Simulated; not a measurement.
# C3H9BO3: relaxing the atoms and harmonic vibrations, part 3 of 3

Aim: for C3H9BO3, 3 runs in a chain (relaxing the atoms and harmonic vibrations).

DFT PBE+D3(BJ), Gaussian basis def2-SVP, and further levels as typed in the inputs.

## 4. Harmonic vibrations

It takes the final geometry of step 3.

Contents of input.yaml:

```yaml
crystal:
  periodic: [false, false, false]
  atoms:
    - { symbol: C, position_ang: [-1.56230985, -1.66662197, 0.56368615] }
    - { symbol: O, position_ang: [-0.16451565, -1.49922903, 0.42056668] }
    - { symbol: B, position_ang: [0.45381971, -0.40668691, -0.12332696] }
    - { symbol: O, position_ang: [1.69062079, -0.63927874, -0.64828752] }
    - { symbol: C, position_ang: [2.49122345, 0.42669997, -1.1361147] }
    - { symbol: O, position_ang: [-0.04367022, 0.87209529, -0.1822194] }
    - { symbol: C, position_ang: [-1.09351331, 1.3871993, 0.61798142] }
    - { symbol: H, position_ang: [-1.77470276, -2.73345783, 0.49512671] }
    - { symbol: H, position_ang: [-2.11940673, -1.15261062, -0.22315434] }
    - { symbol: H, position_ang: [-1.90909824, -1.30710694, 1.53543547] }
    - { symbol: H, position_ang: [2.62783319, 1.20176597, -0.37880392] }
    - { symbol: H, position_ang: [3.46100608, 0.00853771, -1.40200062] }
    - { symbol: H, position_ang: [2.0423346, 0.88361991, -2.02087003] }
    - { symbol: H, position_ang: [-2.06641626, 1.21972467, 0.15114647] }
    - { symbol: H, position_ang: [-0.93623988, 2.46124193, 0.71498618] }
    - { symbol: H, position_ang: [-1.09696389, 0.94410529, 1.61584843] }
basis:
  gaussian: { orbitals: def2-TZVP }
hamiltonian:
  xc: { name: B3LYP }
  dispersion: d3bj
phonons: {}
```

Run with:

```sh
dft run input.yaml --threads 2 --pin off --max-ram 6144MiB --backend cpu --events-out ev --progress --plain --runs-dir out
```

What it wrote (excerpt; [...] marks lines left out):

```text
Warning: RAYON_NUM_THREADS=2 ignored (pool sized by the plan → 2); use --threads N
[...]
Functional definition: B3LYP
[...]
1558 factors; their error is unknown
[...]
mean field -10082.78666874 eV, -370.5355757181 hartree, gradient 2.4e-5 eV, S^2 0.000000; 0 other end points of the search recorded, 0 dependent functions left out
[...]
reference -10082.78699724 eV, -370.5355877901 hartree; 28, 28 occupied and 243, 243 virtual orbitals, 1558 factors
[...]
reference -10082.78680466 eV, -370.5355807129 hartree; 28, 28 occupied and 243, 243 virtual orbitals, 1558 factors
[...]
1558 factors; their error is unknown
[...]
mean field -10082.78652109 eV, -370.5355702919 hartree, gradient 2.4e-6 eV, S^2 0.000000; 0 other end points of the search recorded, 0 dependent functions left out
[...]
reference -10082.78684953 eV, -370.5355823618 hartree; 28, 28 occupied and 243, 243 virtual orbitals, 1558 factors
[...]
1558 factors; their error is unknown
```

## 5. The log goes on: n-vib

The log, continued (excerpt; [...] marks lines left out):

```text
mean field -10082.78656945 eV, -370.5355720692 hartree, gradient 2.5e-6 eV, S^2 0.000000; 0 other end points of the search recorded, 0 dependent functions left out
[...]
reference -10082.78689790 eV, -370.5355841394 hartree; 28, 28 occupied and 243, 243 virtual orbitals, 1558 factors
[...]
1558 factors; their error is unknown
[...]
reference -10082.78693447 eV, -370.5355854833 hartree; 28, 28 occupied and 243, 243 virtual orbitals, 1558 factors
[...]
1558 factors; their error is unknown
[...]
mean field -10082.78661400 eV, -370.5355737062 hartree, gradient 2.4e-6 eV, S^2 0.000000; 0 other end points of the search recorded, 0 dependent functions left out
[...]
reference -10082.78694246 eV, -370.5355857770 hartree; 28, 28 occupied and 243, 243 virtual orbitals, 1558 factors
[...]
1558 factors; their error is unknown
```

## 6. The log goes on: n-vib

Output, continued (excerpt; [...] marks lines left out):

```text
mean field -10082.78660601 eV, -370.5355734126 hartree, gradient 2.4e-6 eV, S^2 0.000000; 0 other end points of the search recorded, 0 dependent functions left out
[...]
reference -10082.78693458 eV, -370.5355854873 hartree; 28, 28 occupied and 243, 243 virtual orbitals, 1558 factors
[...]
1558 factors; their error is unknown
[...]
Atom 12 at     2.042335     0.883620    -2.020870 Å, force    -0.000087     0.000088    -0.000050 eV/Å
Atom 13 at    -2.066416     1.219725     0.151146 Å, force    -0.000090    -0.000019     0.000094 eV/Å
Atom 14 at    -0.936240     2.461242     0.714986 Å, force    -0.000089    -0.000056    -0.000019 eV/Å
Atom 15 at    -1.096964     0.944105     1.615848 Å, force     0.000088    -0.000142    -0.000138 eV/Å
Dipole moment:    -0.406266     0.330510     0.115252 e Å
[...]
```

Wall time 14 min (2 threads of Arm Neoverse V1, shared host); peak memory 0.87 GiB.

Harmonic frequencies from the force constants, with rigid motions projected out (i: imaginary):

```
mode  cm⁻¹
   1    69
   2    76
   3    87
   4   113
   5   155
   6   187
   7   204
   8   227
   9   270
  10   441
  11   557
  12   681
  13   727
  14  1028
  15  1056
  16  1158
  17  1182
  18  1183
  19  1185
  20  1192
  21  1203
  22  1251
  23  1358
  24  1375
  25  1492
  26  1495
  27  1498
  28  1499
  29  1502
  30  1511
  31  1516
  32  1516
  33  1522
  34  3016
  35  3024
  36  3028
  37  3074
  38  3080
  39  3088
  40  3099
  41  3104
  42  3113
```

## 7. Results

What follows sums up all 3 parts.

```
step                                   level  energy above the lowest (eV)  charge  2S+1 typed  ⟨S²⟩  dipole (D)     time
   2     PBE+D3(BJ), Gaussian basis def2-SVP                           n/a       0           1  0.00        2.41  3.2 min
   3  B3LYP+D3(BJ), Gaussian basis def2-TZVP                         0.000       0           1  0.00        2.58  4.8 min
   4  B3LYP+D3(BJ), Gaussian basis def2-TZVP                         0.000       0           1  0.00        2.58   14 min
```

Energies compare only among runs of one formula, size, charge, level and basis; each such set counts from its lowest member.

| quantity | value |
| --- | --- |
| harmonic frequencies (step 4) | 69 to 3113 cm⁻¹ |
| zero-point energy (step 4) | 3.604 eV |

What this shows: In step 4 all modes are real: a minimum.
